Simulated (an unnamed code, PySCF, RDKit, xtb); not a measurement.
**Isomers of ZrH3Se3Cl, a sample narrowed down**

A sample of isomers of ZrH3Se3Cl is drawn. Aim: find which of them has the lowest free energy at 298.15 K, then its properties. The sample is small against all isomers, and the most stable one of this formula need not be in it. One structure proposed beforehand is put among the starts (marked given), to see whether the search confirms or beats it.

The funnel: GFN2-xTB relaxations, single points with a density functional, relaxations at PBE0-D4/def2-SVP, harmonic vibrations (at GFN2-xTB), and a last energy at a higher level. All values are calculated.

1 further run of the same task is left out (set aside as unsound or not needed).

## (1) Possible bonding patterns

Isomers were drawn by moving bonds and hydrogen atoms under normal valences; this is a sample, not all of them. O–O, O–halogen and N–halogen bonds and N–N–N chains are not drawn. That gives 1 candidate.

| label | SMILES | spin |
| --- | --- | --- |
| c285 | [Cl][Zr]([SeH])([SeH])[SeH] | singlet |

Candidates are built by distance geometry, with a force field where one applies, in up to four conformers (letters a to d). 6 more come from a given structure, shaken or with two atoms exchanged.

## (2) Cheap relaxation of all starts

All 10 starts are relaxed the same way. One of them, c951 (given structure shaken), in full:

start.xyz

```xyz
8
c951
Cl    -3.053975    -0.980020     0.212285
Se     0.337892     1.915552     2.110000
Se     0.711122    -1.790290     0.945855
Se    -0.648224     0.798577    -2.282889
Zr    -0.780935    -0.244722     0.072860
H     -0.257116     2.133373     0.940490
H      1.733564    -1.239503     0.712045
H      0.908578     0.499803    -2.111624
```

The run is started by

```bash
$ xtb start.xyz --gfn 2 --opt
```

What it wrote, shortened:

```text
* xtb version 6.7.1
[...]
          :  # basis functions                  53          :
[...]
          :  # electrons                        32          :
[...]
          :  Hamiltonian                  GFN2-xTB          :
[...]
          :  net charge                          0          :
          :  unpaired electrons                  0          :
[...]
   *** convergence criteria satisfied after 20 iterations ***
[...]
   *** GEOMETRY OPTIMIZATION CONVERGED AFTER 54 ITERATIONS ***
[...]
   *** convergence criteria satisfied after 3 iterations ***
[...]
         ::                     SUMMARY                     ::
         :::::::::::::::::::::::::::::::::::::::::::::::::::::
         :: total energy             -17.389200185097 Eh    ::
         :: gradient norm              0.000401697244 Eh/a0 ::
         :: HOMO-LUMO gap              1.957719744327 eV    ::
         ::.................................................::
         :: SCC energy               -17.452035712908 Eh    ::
         :: -> isotropic ES            0.040713129902 Eh    ::
         :: -> anisotropic ES         -0.013288945498 Eh    ::
         :: -> anisotropic XC         -0.012495349342 Eh    ::
         :: -> dispersion             -0.008099881790 Eh    ::
         :: repulsion energy           0.062835527811 Eh    ::
         :: add. restraining           0.000000000000 Eh    ::
         :: total charge              -0.000000000000 e     ::
         :::::::::::::::::::::::::::::::::::::::::::::::::::::
[...]
        16        2.0000           -0.4249924             -11.5646 (HOMO)
        17                         -0.3530475              -9.6069 (LUMO)
[...]
     #   Z          covCN         q      C6AA      α(0)
     1  17          0.735    -0.391   111.590    16.158
     2  34          1.733    -0.444   250.987    27.608
     3  34          1.733    -0.444   250.997    27.609
     4  34          1.733    -0.446   251.044    27.612
     5  40          3.158     1.037   102.298    24.338
     6   1          0.926     0.230     0.961     1.533
     7   1          0.926     0.229     0.964     1.535
     8   1          0.926     0.230     0.961     1.533
[...]
     #   Z sym  total        # sym  WBO       # sym  WBO       # sym  WBO
 ---------------------------------------------------------------------------
     1  17      1.107 --     5      0.998
     2  34      2.088 --     5      1.103     6      0.912
     3  34      2.087 --     5      1.101     7      0.912
     4  34      2.084 --     5      1.100     8      0.912
     5  40      4.393 --     2      1.103     3      1.101     4      1.100
                             1      0.998
     6   1      0.947 --     2      0.912
     7   1      0.948 --     3      0.912
     8   1      0.947 --     4      0.912
 ---------------------------------------------------------------------------
[...]
molecular dipole:
                 x           y           z       tot (Debye)
 q only:        1.557       0.681      -0.204
   full:       -0.672      -0.223       0.087       1.812
molecular quadrupole (traceless):
[...]
          | TOTAL ENERGY              -17.389200185097 Eh   |
          | GRADIENT NORM               0.000401697244 Eh/α |
          | HOMO-LUMO GAP               1.957719744327 eV   |
           -------------------------------------------------
[...]
```

## (3) What the search left

10 of the 10 relaxations converged; 3 ended on a minimum already found. 7 distinct structures remain:

| label | start | SMILES after | spin | energy (kcal/mol) |
| --- | --- | --- | --- | --- |
| c285d | drawn | [Cl][Zr]([SeH])([SeH])[SeH] | singlet | 0.0 |
| c285a | given | [Cl][Zr]([SeH])([SeH])[SeH] | singlet | 0.3 |
| c285b | drawn | [Cl][Zr]([SeH])([SeH])[SeH] | singlet | 0.5 |
| c678 | altered | [Cl][Zr]([SeH])([SeH])[SeH] | singlet | 1.8 |
| c829 | altered | [ClH][Zr]([Se])([SeH])[SeH] ‡ | singlet | 31.1 |
| c158 | altered | [Cl][Zr]([SeH])([SeH])[SeH] | triplet | 49.7 |
| c194 | altered | [ClH][Zr]([Se])([SeH])[SeH] ‡ | triplet | 67.4 |

‡ marks the bonded skeleton alone, with all bonds drawn single: no Lewis structure was assigned that passes a check against the bond lengths.

GFN2-xTB has no spin polarisation, so it can't rank spin states and is rough for open shells.

## (4) Single points on the low minima

A choice of the minima (the low ones first, few conformers of a pattern, up to a cap) and the lowest that fell apart get a single point at r2SCAN-D4/def2-SVP on the tight-binding geometry, and one at HF/STO-3G for comparison. Within 30 kcal/mol but not screened, among others: c285b, c678. The first, c285a:

input.yaml

```yaml
crystal:
  periodic: [false, false, false]
  atoms:
    - {symbol: Cl, position_ang: [-2.981000, -0.821410, 0.566790]}
    - {symbol: Se, position_ang: [0.139630, 1.576590, 1.424730]}
    - {symbol: Se, position_ang: [0.830160, -2.265420, 0.714280]}
    - {symbol: Se, position_ang: [-0.301750, 0.303590, -2.169690]}
    - {symbol: Zr, position_ang: [-0.806100, -0.417830, 0.196340]}
    - {symbol: H, position_ang: [-0.051810, 2.630370, 0.471690]}
    - {symbol: H, position_ang: [2.058660, -1.559670, 0.937790]}
    - {symbol: H, position_ang: [1.112220, 0.553780, -2.141930]}
basis:
  gaussian:
    orbitals: def2-SVP
scf:
  lower_state_search: "off"
hamiltonian:
  xc: r2scan
  dispersion: d4
output: {orbitals: {seedname: orbitals}}
```

The run is started by

```bash
$ dft run input.yaml --threads 2 --pin off --max-ram 6090MiB --events-out events.jsonl --progress --plain --runs-dir runs
```

What it wrote, shortened:

```text
Warning: RAYON_NUM_THREADS=2 ignored (pool sized by the plan → 2); use --threads N
Functional definition: r2SCAN
  name "r2SCAN"
[...]
1685 factors; their error is unknown
[...]
mean field -209878.36329108 eV, -7712.8875902831 hartree, gradient 6.0e-6 eV, S^2 0.000000; 0 other end points of the search recorded, 0 dependent functions left out
reference -209878.36331633 eV, -7712.8875912111 hartree; 67, 67 occupied and 93, 93 virtual orbitals, 1685 factors
Total energy: -209878.44431550 eV, -7712.8905678757 hartree
Checks for a lower state left out: stability, starts, cluster_reference, orbital_swaps, neighbouring_geometries, increment
```

Wall time 7.5 s (2 threads of Arm Neoverse V1, shared host); peak memory 0.26 GiB.

Relative energies in kcal/mol, each column from its lowest structure that stays in one piece:

| label | SMILES | spin | GFN2-xTB | HF/STO-3G | r2SCAN-D4/def2-SVP |
| --- | --- | --- | --- | --- | --- |
| c285d | [Cl][Zr]([SeH])([SeH])[SeH] | singlet | 0.0 | 0.0 | 0.0 |
| c285a | [Cl][Zr]([SeH])([SeH])[SeH] | singlet | 0.3 | 0.4 | 0.9 |
| c158 | [Cl][Zr]([SeH])([SeH])[SeH] | triplet | 49.7 | 71.4 | 53.4 |
| c829 | [ClH][Zr]([Se])([SeH])[SeH] ‡ | singlet | 31.1 | 106.7 | 61.1 |
| c829t | [ClH][Zr]([Se])([SeH])[SeH] ‡ | triplet | – | – | 106.4 |

‡ marks the bonded skeleton alone, with all bonds drawn single: no Lewis structure was assigned that passes a check against the bond lengths.

Measured from c285d, GFN2-xTB misplaces c829 by 30 kcal/mol against r2SCAN-D4/def2-SVP, so minima dropped on its energies alone could hide the lowest isomer.

## (5) Third filter: density-functional geometries

3 candidates are relaxed at PBE0-D4/def2-SVP (chosen among the lowest in one piece, with other spins of them). The first, c285a:

input.yaml: that of step 4 with these lines changed.

```diff
@@ -1 +1,3 @@
+basis:
+  gaussian: {orbitals: def2-SVP}
 crystal:
@@ -11,10 +13,4 @@
     - {symbol: H, position_ang: [1.112220, 0.553780, -2.141930]}
-basis:
-  gaussian:
-    orbitals: def2-SVP
-scf:
-  lower_state_search: "off"
-hamiltonian:
-  xc: r2scan
-  dispersion: d4
-output: {orbitals: {seedname: orbitals}}
+hamiltonian: {xc: pbe0, dispersion: d4}
+scf: {lower_state_search: "off"}
+relax: {f_tol: 0.006}
```

The run is started by

```bash
$ dft run input.yaml --threads 2 --pin off --max-ram 6090MiB --events-out events.jsonl --progress --plain --runs-dir runs
```

What it wrote, shortened:

```text
Warning: RAYON_NUM_THREADS=2 ignored (pool sized by the plan → 2); use --threads N
[...]
Functional definition: PBE0
  name "PBE0"
[...]
1679 factors; integrals over basis functions are off by at most 3.0e-4 eV
[...]
mean field -209851.00433248 eV, -7711.8821670992 hartree, gradient 4.9e-6 eV, S^2 0.000000; 0 other end points of the search recorded, 0 dependent functions left out
[...]
reference -209851.00438709 eV, -7711.8821691058 hartree; 67, 67 occupied and 93, 93 virtual orbitals, 1679 factors
relax step   1: F+E_penalty+E_count = -209851.31529725 eV  Δ(F+E_penalty+E_count) = +0.000e0 eV  max|allowed force component| = 2.058e0 eV/Å  Δτ_max = 0.0000 Å  (16 SCF iters, accepted)
[...]
relax step   7: F+E_penalty+E_count = -209851.71104951 eV  Δ(F+E_penalty+E_count) = -2.081e-3 eV  max|allowed force component| = 8.267e-2 eV/Å  Δτ_max = 0.0637 Å  (21 SCF iters, accepted)
[...]
Total energy: -209851.75401169 eV, -7711.9097173018 hartree
Atom 0 at    -2.818887    -0.596049     0.519096 Å, force     0.000464     0.000390     0.000151 eV/Å
Atom 1 at     0.345135     1.784635     1.401087 Å, force    -0.000356    -0.001437    -0.000301 eV/Å
Atom 2 at     0.840137    -2.168363     1.236446 Å, force     0.000193    -0.000201     0.000522 eV/Å
Atom 3 at     0.027837    -0.071441    -2.285878 Å, force    -0.000633    -0.000089     0.002052 eV/Å
Atom 4 at    -0.529636    -0.286675     0.201691 Å, force     0.001040     0.000479    -0.002069 eV/Å
Atom 5 at    -0.722700     2.565845     0.739308 Å, force    -0.000388     0.000435    -0.000337 eV/Å
Atom 6 at     1.740927    -2.068161     0.071438 Å, force    -0.000341     0.000013     0.000005 eV/Å
Atom 7 at     1.117195     0.840208    -1.883188 Å, force     0.000021     0.000410    -0.000023 eV/Å
Dipole moment:     0.167991     0.119126    -0.135155 e Å
Checks for a lower state left out: stability, starts, cluster_reference, orbital_swaps, neighbouring_geometries, increment
```

Wall time 3.6 min (2 threads of Arm Neoverse V1, shared host); peak memory 0.57 GiB.

Energy change by step (eV): 0.0000, -0.3334, -0.3796, -0.3861, -0.3907, -0.3937, -0.3958, -0.3967, -0.3978, -0.3997, -0.3834, -0.4025, -0.4053, -0.4081, -0.4086, -0.4158, -0.4295, -0.4295, -0.4241, -0.4351, -0.4375, -0.4381, -0.4384, -0.4385, -0.4386, -0.4387.

After the run. Bond lengths: Cl1–Zr5 2.332 Å, Se2–Zr5 2.548 Å, Se3–Zr5 2.547 Å, Se4–Zr5 2.558 Å, Se2–H6 1.479 Å, Se3–H7 1.476 Å, Se4–H8 1.476 Å. Angles: Cl1–Zr5–Se2 112.4°, Cl1–Zr5–Se3 112.0°, Cl1–Zr5–Se4 110.9°, Se2–Zr5–Se3 103.0°, Se2–Zr5–Se4 108.3°, Se3–Zr5–Se4 109.9°, Zr5–Se2–H6 88.3°, Zr5–Se3–H7 87.6°, Zr5–Se4–H8 87.0°.

## (6) The relaxed candidates

| label | spin | r2SCAN-D4/def2-SVP (kcal/mol) | PBE0-D4/def2-SVP, relaxed (kcal/mol) | time |
| --- | --- | --- | --- | --- |
| c285a | singlet | 0.9 | 0.0 | 3.6 min |
| c285d | singlet | 0.0 | 0.9 | 66 s |
| c158 | triplet | 53.4 | 51.6 | 10 min |

c285a: Bond lengths: Cl1–Zr5 2.332 Å, Se2–Zr5 2.548 Å, Se3–Zr5 2.547 Å, Se4–Zr5 2.558 Å, Se2–H6 1.479 Å, Se3–H7 1.476 Å, Se4–H8 1.476 Å. Angles: Cl1–Zr5–Se2 112.4°, Cl1–Zr5–Se3 112.0°, Cl1–Zr5–Se4 110.9°, Se2–Zr5–Se3 103.0°, Se2–Zr5–Se4 108.3°, Se3–Zr5–Se4 109.9°, Zr5–Se2–H6 88.3°, Zr5–Se3–H7 87.6°, Zr5–Se4–H8 87.0°.

c285d: Bond lengths: Cl1–Zr5 2.327 Å, Se2–Zr5 2.557 Å, Se3–Zr5 2.557 Å, Se4–Zr5 2.556 Å, Se2–H6 1.476 Å, Se3–H7 1.476 Å, Se4–H8 1.476 Å. Angles: Cl1–Zr5–Se2 110.7°, Cl1–Zr5–Se3 110.7°, Cl1–Zr5–Se4 110.5°, Se2–Zr5–Se3 108.2°, Se2–Zr5–Se4 108.3°, Se3–Zr5–Se4 108.3°, Zr5–Se2–H6 87.8°, Zr5–Se3–H7 87.7°, Zr5–Se4–H8 87.7°.

c158: Bond lengths: Cl1–Zr5 2.350 Å, Se2–Zr5 2.695 Å, Se3–Zr5 2.578 Å, Se4–Zr5 2.724 Å, Se2–H6 1.477 Å, Se3–H7 1.475 Å, Se4–H8 1.475 Å. Angles: Cl1–Zr5–Se2 106.6°, Cl1–Zr5–Se3 115.3°, Cl1–Zr5–Se4 128.9°, Se2–Zr5–Se3 125.7°, Se2–Zr5–Se4 68.6°, Se3–Zr5–Se4 105.7°, Zr5–Se2–H6 95.5°, Zr5–Se3–H7 90.4°, Zr5–Se4–H8 92.5°.

## (7) Are they minima? Harmonic frequencies

The lowest few in one piece go on as finalists. In this search the thermal terms come from GFN2-xTB at its own nearest minimum. The first, c285a:

start.xyz

```xyz
8
c285a
Cl    -2.818887    -0.596049     0.519096
Se     0.345135     1.784635     1.401087
Se     0.840137    -2.168363     1.236446
Se     0.027837    -0.071441    -2.285878
Zr    -0.529636    -0.286675     0.201691
H     -0.722700     2.565845     0.739308
H      1.740927    -2.068161     0.071438
H      1.117195     0.840208    -1.883188
```

The run is started by

```bash
$ xtb start.xyz --gfn 2 --ohess tight
```

What it wrote, shortened:

```text
* xtb version 6.7.1
[...]
          :  # basis functions                  53          :
[...]
          :  # electrons                        32          :
[...]
          :  Hamiltonian                  GFN2-xTB          :
[...]
          :  net charge                          0          :
          :  unpaired electrons                  0          :
[...]
   *** convergence criteria satisfied after 15 iterations ***
[...]
   *** GEOMETRY OPTIMIZATION CONVERGED AFTER 18 ITERATIONS ***
[...]
   *** convergence criteria satisfied after 3 iterations ***
[...]
         ::                     SUMMARY                     ::
         :::::::::::::::::::::::::::::::::::::::::::::::::::::
         :: total energy             -17.388632489615 Eh    ::
         :: gradient norm              0.000196200745 Eh/a0 ::
         :: HOMO-LUMO gap              1.888531166436 eV    ::
         ::.................................................::
         :: SCC energy               -17.451752716204 Eh    ::
         :: -> isotropic ES            0.039974355142 Eh    ::
         :: -> anisotropic ES         -0.010799317792 Eh    ::
         :: -> anisotropic XC         -0.011062784790 Eh    ::
         :: -> dispersion             -0.008087301446 Eh    ::
         :: repulsion energy           0.063120226589 Eh    ::
         :: add. restraining           0.000000000000 Eh    ::
         :: total charge               0.000000000000 e     ::
         :::::::::::::::::::::::::::::::::::::::::::::::::::::
[...]
        16        2.0000           -0.4226152             -11.4999 (HOMO)
        17                         -0.3532122              -9.6114 (LUMO)
[...]
     #   Z          covCN         q      C6AA      α(0)
     1  17          0.735    -0.388   111.503    16.152
     2  34          1.734    -0.420   250.118    27.561
     3  34          1.733    -0.460   251.585    27.641
     4  34          1.734    -0.434   250.630    27.589
     5  40          3.158     1.032   102.381    24.348
     6   1          0.925     0.217     1.016     1.576
     7   1          0.926     0.225     0.981     1.549
     8   1          0.925     0.228     0.966     1.537
[...]
          | TOTAL ENERGY              -17.388632489684 Eh   |
          | TOTAL ENTHALPY            -17.355204752870 Eh   |
          | TOTAL FREE ENERGY         -17.410266463947 Eh   |
          | GRADIENT NORM               0.000196269517 Eh/α |
[...]
```

## (8) Thermal terms of the finalists

As xtb prints them, at 298.15 K, with its own treatment of low modes:

| label | SMILES | spin | lowest mode (cm⁻¹) | zero-point (kcal/mol) | G − E (kcal/mol) |
| --- | --- | --- | --- | --- | --- |
| c285a | [Cl][Zr]([SeH])([SeH])[SeH] | singlet | 29 | 12.9 | -13.6 |
| c285d | [Cl][Zr]([SeH])([SeH])[SeH] | singlet | 45 | 13.0 | -12.9 |
| c158 | [Cl][Zr]([SeH])([SeH])[SeH] | triplet | 16 | 12.3 | -14.6 |

## (9) Energies at the top level


c285a, CCSD(T)/def2-SVP:

input.yaml

```yaml
crystal:
  periodic: [false, false, false]
  atoms:
    - {symbol: Cl, position_ang: [-2.818887, -0.596049, 0.519096]}
    - {symbol: Se, position_ang: [0.345135, 1.784635, 1.401087]}
    - {symbol: Se, position_ang: [0.840137, -2.168363, 1.236446]}
    - {symbol: Se, position_ang: [0.027837, -0.071441, -2.285878]}
    - {symbol: Zr, position_ang: [-0.529636, -0.286675, 0.201691]}
    - {symbol: H, position_ang: [-0.722700, 2.565845, 0.739308]}
    - {symbol: H, position_ang: [1.740927, -2.068161, 0.071438]}
    - {symbol: H, position_ang: [1.117195, 0.840208, -1.883188]}
basis:
  gaussian:
    orbitals: def2-SVP
total_charge: 0
correlation:
  method: ccsd_t
  frozen_orbitals: {Zr: 0, H: 0, Cl: 5, Se: 9}
```

The run is started by

```bash
$ dft run input.yaml --threads 2 --pin off --max-ram 6090MiB --events-out events.jsonl --progress --plain --runs-dir runs
```

What it wrote, shortened:

```text
Warning: RAYON_NUM_THREADS=2 ignored (pool sized by the plan → 2); use --threads N
Functional definition: HF
  name "HF"
[...]
1568 factors; integrals over basis functions are off by at most 8.3e-4 eV
[...]
mean field -209704.35462998 eV, -7706.4928899350 hartree, gradient 1.5e-6 eV, S^2 0.000000; 0 other end points of the search recorded, 0 dependent functions left out
32 core orbitals not correlated: weight in the atoms' cores, before any rotation towards them, 1.000 or more for the frozen orbitals, at most 0.000 for the correlated occupied ones
reference -209704.35462998 eV, -7706.4928899350 hartree; 35, 35 occupied and 93, 93 virtual orbitals, 1568 factors
second order -29.99460613 eV of doubles, -0.00000000 eV of singles
cycle   1  -29.33871944 eV  change    6.6e-1 eV  update   1.9e-1
[...]
cycle  10  -30.35329650 eV  change    2.8e-5 eV  update   4.3e-5
perturbative correction -1.08395995 eV, -0.0398347934 hartree
Total energy: -209735.79188643 eV, -7707.6481878005 hartree
```

Run time: 2.4 min. Hardware: 2 threads of Arm Neoverse V1, shared host; peak memory 1.5 GiB.

## (10) c285a at MP2/def2-TZVPP

input.yaml: that of step 9 with these lines changed.

```diff
@@ -1 +1,3 @@
+basis:
+  gaussian: {orbitals: def2-TZVPP}
 crystal:
@@ -11,8 +13,2 @@
     - {symbol: H, position_ang: [1.117195, 0.840208, -1.883188]}
-basis:
-  gaussian:
-    orbitals: def2-SVP
-total_charge: 0
-correlation:
-  method: ccsd_t
-  frozen_orbitals: {Zr: 0, H: 0, Cl: 5, Se: 9}
+correlation: {method: mp2, frozen_orbitals: {Zr: 0, H: 0, Cl: 5, Se: 9}}
```

The run is started by

```bash
$ dft run input.yaml --threads 2 --pin off --max-ram 6090MiB --events-out events.jsonl --progress --plain --runs-dir runs
```

What it wrote:

```text
Warning: RAYON_NUM_THREADS=2 ignored (pool sized by the plan → 2); use --threads N
[... 2 set-up lines as earlier in the session ...]
  exchange = exact_x
  correlation = 0
1832 factors; integrals over basis functions are off by at most 9.5e-4 eV
mean field evaluation 1: about -209729.6929 eV, gradient 2.9e1 eV
mean field evaluation 2: about -209729.9834 eV, gradient 3.0e1 eV
mean field evaluation 4: about -209733.2243 eV, gradient 3.6e0 eV
mean field evaluation 8: about -209733.3190 eV, gradient 4.2e-1 eV
mean field evaluation 16: about -209733.3208 eV, gradient 3.3e-6 eV
mean field -209733.32077521 eV, -7707.5573761381 hartree, gradient 3.3e-6 eV, S^2 0.000000; 0 other end points of the search recorded, 0 dependent functions left out
32 core orbitals not correlated: weight in the atoms' cores, before any rotation towards them, 1.000 or more for the frozen orbitals, at most 0.000 for the correlated occupied ones
reference -209733.32077521 eV, -7707.5573761381 hartree; 35, 35 occupied and 217, 217 virtual orbitals, 1832 factors
second order -37.36406313 eV of doubles, -0.00000000 eV of singles
Total energy: -209770.68483834 eV, -7708.9304801318 hartree
```

It took 21 s on 2 threads of Arm Neoverse V1, shared host; peak memory 1 GiB.

(Part 1 of 2 ends here.)
